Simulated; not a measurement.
# C3H5BO: the cost of one run

The runs use an electronic-structure code; RKS PBE-D4/def2-SVP.

### 1 Starting geometry

SMILES `CB1C=CO1`, 10 atoms, charge 0, spin multiplicity 1.

Atoms are counted from 1 here; the program's logs count them from 0.

Bond lengths: C1–B2 1.552 Å, C1–H6 1.113 Å, C1–H7 1.107 Å, C1–H8 1.111 Å, B2–C3 1.587 Å, B2–O5 1.432 Å, C3–C4 1.350 Å, C3–H9 1.094 Å, C4–O5 1.432 Å, C4–H10 1.107 Å. Angles: B2–C1–H6 108.9°, B2–C1–H7 113.3°, B2–C1–H8 110.5°, H6–C1–H7 108.8°, H6–C1–H8 105.4°, H7–C1–H8 109.6°, C1–B2–C3 140.9°, C1–B2–O5 126.5°, C3–B2–O5 92.6°, B2–C3–C4 80.4°, B2–C3–H9 147.4°, C4–C3–H9 132.1°, C3–C4–O5 103.5°, C3–C4–H10 138.5°, O5–C4–H10 117.9°, B2–O5–C4 83.4°.

As a file:

```
C    -1.5882   -0.3823   -0.2980
B    -0.0873   -0.0166   -0.1442
C     1.0963   -0.0920    0.9109
C     1.7234    0.5731   -0.0828
O     0.7288    0.6565   -1.1095
H    -2.1765    0.1874    0.4555
H    -1.9917   -0.1628   -1.3056
H    -1.7547   -1.4536   -0.0551
H     1.4228   -0.3947    1.9103
H     2.7104    1.0339   -0.2785
```

### 2 Relaxation

The input, input.yaml:

```yaml
crystal:
  periodic: [false, false, false]
  atoms:
    - { symbol: C, position_ang: [-1.588173, -0.382329, -0.298049] }
    - { symbol: B, position_ang: [-0.087265, -0.016606, -0.144203] }
    - { symbol: C, position_ang: [1.096269, -0.092025, 0.910874] }
    - { symbol: C, position_ang: [1.723355, 0.573084, -0.082847] }
    - { symbol: O, position_ang: [0.728798, 0.656491, -1.109471] }
    - { symbol: H, position_ang: [-2.176529, 0.187443, 0.455484] }
    - { symbol: H, position_ang: [-1.991679, -0.162813, -1.30558] }
    - { symbol: H, position_ang: [-1.754747, -1.453628, -0.055087] }
    - { symbol: H, position_ang: [1.422801, -0.394662, 1.910259] }
    - { symbol: H, position_ang: [2.710371, 1.033945, -0.278481] }
basis:
  gaussian: { orbitals: def2-SVP }
hamiltonian:
  xc: pbe
  dispersion: d4
output:
  forces: true
relax:
  f_tol: 0.003
  max_steps: 120
```

The run is started by

```console
$ dft run input.yaml --threads 1 --pin off --max-ram 2560MiB --backend cpu --events-out ev --progress --plain --runs-dir out
```

**Question.** How long does this run take on 1 thread of Arm Neoverse V2, shared host, and how much memory does it need?

About 54 s, with a peak of 0.13 GiB.
